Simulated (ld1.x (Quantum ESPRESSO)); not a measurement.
**Pseudopotential generation for ruthenium: PAW, PBEsol**

Task: generate the file, and judge it by its errors in other configurations, its logarithmic derivatives, its ghosts and its cutoff.

Program: ld1.x (Quantum ESPRESSO) 7.5. Reference atom: PBEsol, scalar-relativistic, spherical and spin-unpolarised. All values are calculated.

## Step 1: Starting point

The settings as typed:

```json
{
 "element": "ruthenium (Ru, Z = 44)",
 "type": "PAW",
 "frozen core": "[Ar] 3d10 4s2",
 "valence charge": "14",
 "reference configuration": "4p6 4d7 5s1 5p0",
 "partial waves": "5s (bound): rcut 2.00, rcutus 2.45 bohr; 5s channel at 0.2 Ry: rcut 2.00, rcutus 2.45 bohr; 4p (bound): rcut 1.50, rcutus 1.65 bohr; 5p (bound, empty): rcut 1.50, rcutus 1.65 bohr; 4d (bound): rcut 1.30, rcutus 1.80 bohr; 4d channel at 3.35 Ry: rcut 1.30, rcutus 1.80 bohr",
 "local potential": "all-electron potential smoothed inside 1.50 bohr (lloc = -1)",
 "core correction": "not asked for",
 "augmentation charge": "BG, radius 1.10 bohr"
}
```

The outer shells as boxes (Hund's rule for the drawing; the calculation is spin-unpolarised):

```
[Ar] core
3d [↑↓][↑↓][↑↓][↑↓][↑↓]
4s [↑↓]
4p [↑↓][↑↓][↑↓]
4d [↑↓][↑↓][↑ ][↑ ][↑ ]
5s [↑ ]
5p [  ][  ][  ]
```

An earlier all-electron run gives the scale for the radii.

All-electron outer shells of the reference configuration (PBEsol, scalar-relativistic, ld1.x):

```json
{"shell": "3d", "level (eV)": "-273.13", "outermost node (bohr)": "–", "outermost maximum (bohr)": "0.30"}
{"shell": "4s", "level (eV)": "-76.31", "outermost node (bohr)": "0.48", "outermost maximum (bohr)": "0.92"}
{"shell": "4p", "level (eV)": "-46.38", "outermost node (bohr)": "0.49", "outermost maximum (bohr)": "0.98"}
{"shell": "4d", "level (eV)": "-5.22", "outermost node (bohr)": "0.48", "outermost maximum (bohr)": "1.21"}
{"shell": "5s", "level (eV)": "-4.27", "outermost node (bohr)": "1.24", "outermost maximum (bohr)": "2.73"}
{"shell": "5p", "level (eV)": "-0.87", "outermost node (bohr)": "1.41", "outermost maximum (bohr)": "3.87"}
```

## Step 2: Generating the potential

File Ru.in:

```
 &input
   title='Ru', zed=44., rel=1, dft='PBESOL', iswitch=3,
   config='[Kr] 4d7 5s1 5p0',
   nld=3, rlderiv=2.65, eminld=-5.0, emaxld=5.0, deld=0.02
 /
 &inputp
   pseudotype=3, lpaw=.true., tm=.true., lloc=-1, rcloc=1.50,
   nlcc=.false.,
   which_augfun='BG', rmatch_augfun=1.10,
   file_pseudopw='Ru.UPF', file_wfcaegen='ae.wfc', file_wfcncgen='nc.wfc', file_beta='beta', file_chi='chi', file_wfcusgen='us.wfc'
 /
6
5S  1  0   1.00   0.00  2.00  2.45  0.0
5S  1  0   0.00   0.20  2.00  2.45  0.0
4P  2  1   6.00   0.00  1.50  1.65  0.0
5P  3  1   0.00   0.00  1.50  1.65  0.0
4D  3  2   7.00   0.00  1.30  1.80  0.0
4D  3  2   0.00   3.35  1.30  1.80  0.0
 &test
   configts(1)='4p6 4d7 5s1 5p0'
 /
```

Command:

```sh
$ ld1.x < Ru.in > Ru.out
```

The output, Ru.out (without the banner and most projector matrices):

```text
     Program LD1 v.7.5
     --------------------------- All-electron run ----------------------------

     Ru
     scalar relativistic calculation

     atomic number is 44.00
     dft =PBESOL   lsd =0 sic =0 latt =0  beta=0.20 tr2=1.0E-14
     Exchange-correlation= PBESOL
                           (   1   4  10   8   0   0   0)
     mesh =1233 r(mesh) = 101.06970 a.u. xmin = -7.00 dx = 0.01250
     1 Ry =  13.60569312 eV, c = 137.03599908

     n l     nl                  e(Ry)          e(Ha)          e(eV)
     1 0     1S 1( 2.00)     -1611.4219      -805.7110    -21924.5120
     2 0     2S 1( 2.00)      -231.7044      -115.8522     -3152.4986
     2 1     2P 1( 6.00)      -207.5575      -103.7788     -2823.9643
     3 0     3S 1( 2.00)       -40.7836       -20.3918      -554.8887
     3 1     3P 1( 6.00)       -32.8500       -16.4250      -446.9467
     4 0     4S 1( 2.00)        -5.6090        -2.8045       -76.3146
     4 1     4P 1( 6.00)        -3.4088        -1.7044       -46.3795
     3 2     3D 1(10.00)       -20.0745       -10.0373      -273.1280
     4 2     4D 1( 7.00)        -0.3834        -0.1917        -5.2165
     5 0     5S 1( 1.00)        -0.3137        -0.1569        -4.2681
     5 1     5P 1( 0.00)        -0.0636        -0.0318        -0.8649

     final scf error:  8.6E-15 reached in  31 iterations

     Etot =   -9056.870064 Ry,   -4528.435032 Ha, -123224.994752 eV

     Ekin =    9364.981604 Ry,    4682.490802 Ha,  127417.065804 eV
     Encl =  -21853.245723 Ry,  -10926.622861 Ha, -297328.555044 eV
     Eh   =    3693.446866 Ry,    1846.723433 Ha,   50251.904628 eV
     Exc  =    -262.052812 Ry,    -131.026406 Ha,   -3565.410140 eV

     normalization and overlap integrals

     s(1S/1S) =  1.000000  <r> =   0.0334  <r2> =    0.0015  r(max) =   0.0216
     s(2S/2S) =  1.000000  <r> =   0.1457  <r2> =    0.0250  r(max) =   0.1229
     s(2P/2P) =  1.000000  <r> =   0.1270  <r2> =    0.0197  r(max) =   0.0981
     s(3S/3S) =  1.000000  <r> =   0.4030  <r2> =    0.1859  r(max) =   0.3600
     s(3P/3P) =  1.000000  <r> =   0.4032  <r2> =    0.1891  r(max) =   0.3555
     s(4S/4S) =  1.000000  <r> =   1.0186  <r2> =    1.1768  r(max) =   0.9193
     s(4P/4P) =  1.000000  <r> =   1.1284  <r2> =    1.4621  r(max) =   0.9785
     s(3D/3D) =  1.000000  <r> =   0.3843  <r2> =    0.1768  r(max) =   0.3022
     s(4D/4D) =  1.000000  <r> =   1.7030  <r2> =    3.6423  r(max) =   1.2102
     s(5S/5S) =  1.000000  <r> =   3.3581  <r2> =   13.0619  r(max) =   2.7273
     s(5P/5P) =  1.000000  <r> =   5.2664  <r2> =   33.5220  r(max) =   3.8702

     ------------------------ End of All-electron run ------------------------

     --------------------- Generating PAW atomic setup --------------------

      Generating local potential from pseudized AE potential:
      Matching radius rcloc =   1.5000

      Local pseudo, rcloc= 1.516 Estimated cut-off energy=    11.00 Ry

      Computing core charge for PAW:

       r > 0.70 : true rho core
       r < 0.70 : rho core = a sin(br)/r    a=  25.33  b=   3.75

      Integrated core pseudo-charge :   7.56
      Wfc-us  5S rcutus= 2.437  Estimated cut-off energy=     7.18 Ry
      Wfc-us  5S rcutus= 2.437  Estimated cut-off energy=     7.84 Ry
      Wfc-us  4P rcutus= 1.634  Estimated cut-off energy=    31.40 Ry
      Wfc-us  5P rcutus= 1.634  Estimated cut-off energy=    55.69 Ry
      Wfc-us  4D rcutus= 1.805  Estimated cut-off energy=    35.28 Ry
      Wfc-us  4D rcutus= 1.805  Estimated cut-off energy=    63.56 Ry

     Required augmentation: BG   radius:    1.100000
     Message from routine us2paw:
     WARNING: using Bloechl style augmentation functions is not a good idea, as analytical overlap are not implemented in pwscf: use BESSEL or GAUSS instead.
     Message from routine us2paw:
     WARNING: using Bloechl style augmentation functions is not a good idea, as analytical overlap are not implemented in pwscf: use BESSEL or GAUSS instead.
     Message from routine us2paw:
     WARNING: using Bloechl style augmentation functions is not a good idea, as analytical overlap are not implemented in pwscf: use BESSEL or GAUSS instead.
     Message from routine us2paw:
     WARNING: using Bloechl style augmentation functions is not a good idea, as analytical overlap are not implemented in pwscf: use BESSEL or GAUSS instead.
     [... 1 repeated line left out ...]
     WARNING: using Bloechl style augmentation functions is not a good idea, as analytical overlap are not implemented in pwscf: use BESSEL or GAUSS instead.
     [... 1 repeated line left out ...]
     WARNING: using Bloechl style augmentation functions is not a good idea, as analytical overlap are not implemented in pwscf: use BESSEL or GAUSS instead.
     [... 1 repeated line left out ...]
     WARNING: using Bloechl style augmentation functions is not a good idea, as analytical overlap are not implemented in pwscf: use BESSEL or GAUSS instead.
     [... 1 repeated line left out ...]
     WARNING: using Bloechl style augmentation functions is not a good idea, as analytical overlap are not implemented in pwscf: use BESSEL or GAUSS instead.
     [... 1 repeated line left out ...]
     WARNING: using Bloechl style augmentation functions is not a good idea, as analytical overlap are not implemented in pwscf: use BESSEL or GAUSS instead.
     [... 1 repeated line left out ...]
     WARNING: using Bloechl style augmentation functions is not a good idea, as analytical overlap are not implemented in pwscf: use BESSEL or GAUSS instead.
     [... 1 repeated line left out ...]
     WARNING: using Bloechl style augmentation functions is not a good idea, as analytical overlap are not implemented in pwscf: use BESSEL or GAUSS instead.
     [... 1 repeated line left out ...]
     WARNING: using Bloechl style augmentation functions is not a good idea, as analytical overlap are not implemented in pwscf: use BESSEL or GAUSS instead.
     [... 1 repeated line left out ...]
     WARNING: using Bloechl style augmentation functions is not a good idea, as analytical overlap are not implemented in pwscf: use BESSEL or GAUSS instead.
     [... 1 repeated line left out ...]
     WARNING: using Bloechl style augmentation functions is not a good idea, as analytical overlap are not implemented in pwscf: use BESSEL or GAUSS instead.
     [... 1 repeated line left out ...]
     WARNING: using Bloechl style augmentation functions is not a good idea, as analytical overlap are not implemented in pwscf: use BESSEL or GAUSS instead.
     [... 1 repeated line left out ...]
     WARNING: using Bloechl style augmentation functions is not a good idea, as analytical overlap are not implemented in pwscf: use BESSEL or GAUSS instead.
     [... 1 repeated line left out ...]
     WARNING: using Bloechl style augmentation functions is not a good idea, as analytical overlap are not implemented in pwscf: use BESSEL or GAUSS instead.
     [... 1 repeated line left out ...]
     WARNING: using Bloechl style augmentation functions is not a good idea, as analytical overlap are not implemented in pwscf: use BESSEL or GAUSS instead.
     [... 1 repeated line left out ...]
     WARNING: using Bloechl style augmentation functions is not a good idea, as analytical overlap are not implemented in pwscf: use BESSEL or GAUSS instead.
     [... 1 repeated line left out ...]
     WARNING: using Bloechl style augmentation functions is not a good idea, as analytical overlap are not implemented in pwscf: use BESSEL or GAUSS instead.
     [... 1 repeated line left out ...]
     WARNING: using Bloechl style augmentation functions is not a good idea, as analytical overlap are not implemented in pwscf: use BESSEL or GAUSS instead.
     [... 1 repeated line left out ...]
     WARNING: using Bloechl style augmentation functions is not a good idea, as analytical overlap are not implemented in pwscf: use BESSEL or GAUSS instead.
     [... 1 repeated line left out ...]
     WARNING: using Bloechl style augmentation functions is not a good idea, as analytical overlap are not implemented in pwscf: use BESSEL or GAUSS instead.
     [... 1 repeated line left out ...]
     WARNING: using Bloechl style augmentation functions is not a good idea, as analytical overlap are not implemented in pwscf: use BESSEL or GAUSS instead.
     [... 1 repeated line left out ...]
     WARNING: using Bloechl style augmentation functions is not a good idea, as analytical overlap are not implemented in pwscf: use BESSEL or GAUSS instead.
     [... 1 repeated line left out ...]
     WARNING: using Bloechl style augmentation functions is not a good idea, as analytical overlap are not implemented in pwscf: use BESSEL or GAUSS instead.
     Gaussians generated with zeta:    25.571410

     Estimated PAW energy = -376.919143 Ryd

     The PAW screened D coefficients
     0.51022     0.56727     0.00000     0.00000     0.00000     0.00000
     0.56727     0.63098     0.00000     0.00000     0.00000     0.00000
     0.00000     0.00000     1.00848     0.47176     0.00000     0.00000
     0.00000     0.00000     0.47176     0.09879     0.00000     0.00000
     0.00000     0.00000     0.00000     0.00000    -0.21832     0.13526
     0.00000     0.00000     0.00000     0.00000     0.13526    -1.08530

     The PAW descreened D coefficients (US)
    -0.22822    -0.30392     0.00000     0.00000     0.00000     0.00000
    -0.30392    -0.38758     0.00000     0.00000     0.00000     0.00000
     0.00000     0.00000     0.81650    -0.66392     0.00000     0.00000
     0.00000     0.00000    -0.66392    -0.36801     0.00000     0.00000
     0.00000     0.00000     0.00000     0.00000     2.59542    -0.99237
     0.00000     0.00000     0.00000     0.00000    -0.99237    -6.68699

     ------------------- End of pseudopotential generation -------------------

     [... the all-electron block is printed once more ...]


     Computing logarithmic derivative in   2.64344
     Computing logarithmic derivative in   2.64344
     Computing the partial wave expansion
     R is outside the sphere for l=    0 j= 0.00
     R is outside the sphere for l=    0 j= 0.00
     R is outside the sphere for l=    1 j= 0.00
     R is outside the sphere for l=    1 j= 0.00
     R is outside the sphere for l=    2 j= 0.00
     R is outside the sphere for l=    2 j= 0.00

     ---------------------- Testing the pseudopotential ----------------------

     Ru
     scalar relativistic calculation

     atomic number is 44.00   valence charge is 14.00
     dft = SLA  PW   PSX  PSC   lsd =0 sic =0 latt =0  beta=0.20 tr2=1.0E-14
     mesh =1233 r(mesh) = 101.06970 xmin = -7.00 dx = 0.01250

     n l     nl             e AE (Ry)        e PS (Ry)    De AE-PS (Ry)
     2 1     4P   1( 6.00)       -3.40883       -3.40883        0.00000
     3 2     4D   1( 7.00)       -0.38341       -0.38341        0.00000
     1 0     5S   1( 1.00)       -0.31370       -0.31368       -0.00002
     3 1     5P   1( 0.00)       -0.06357       -0.06356       -0.00001

     eps = 2.2E-15  iter =  8

     Etot =   -9056.870064 Ry,   -4528.435032 Ha, -123224.994752 eV
     Etotps =  -376.919089 Ry,    -188.459544 Ha,   -5128.245454 eV

     Ekin =     208.232421 Ry,     104.116210 Ha,    2833.146417 eV
     Encl =    -440.970299 Ry,    -220.485150 Ha,   -5999.706566 eV
     Ehrt =     117.871522 Ry,      58.935761 Ha,    1603.723761 eV
     Ecxc =    -262.052733 Ry,    -131.026366 Ha,   -3565.409066 eV

     ---------------------- End of pseudopotential test ----------------------
```

Run time: 2.7 s. Hardware: 1 thread of Neoverse-V1, shared host. (Generation and the later configuration tests together.)

Partial waves on a coarse radial grid (AE all-electron, PS pseudo):

```csv
r (bohr),4d AE,4d PS,4p AE,4p PS
0.123,-0.2217,0.0030,0.1885,0.0435
0.245,-0.3901,0.0226,-0.5018,0.1649
0.368,-0.2533,0.0715,-0.4592,0.3449
0.490,0.0156,0.1535,0.0075,0.5502
0.613,0.2882,0.2659,0.4961,0.7504
0.735,0.5056,0.3949,0.8387,0.9121
0.858,0.6589,0.5260,1.0207,1.0167
0.980,0.7512,0.6399,1.0721,1.0539
1.103,0.7968,0.7248,1.0370,1.0278
1.225,0.8081,0.7727,0.9533,0.9532
1.348,0.7960,0.7848,0.8459,0.8484
1.470,0.7693,0.7686,0.7337,0.7348
1.593,0.7334,0.7345,0.6248,0.6249
1.715,0.6931,0.6932,0.5262,0.5262
1.838,0.6504,0.6504,0.4383,0.4383
1.960,0.6078,0.6078,0.3630,0.3630
2.083,0.5659,0.5659,0.2985,0.2985
2.205,0.5259,0.5259,0.2448,0.2448
2.328,0.4877,0.4877,0.1997,0.1997
2.450,0.4520,0.4520,0.1627,0.1627
2.573,0.4183,0.4183,0.1321,0.1321
2.695,0.3871,0.3871,0.1071,0.1071
2.818,0.3578,0.3578,0.0867,0.0867
2.940,0.3309,0.3309,0.0701,0.0701
3.063,0.3057,0.3057,0.0565,0.0565
3.185,0.2825,0.2825,0.0456,0.0456
```

(Part 1 of 2 ends here.)
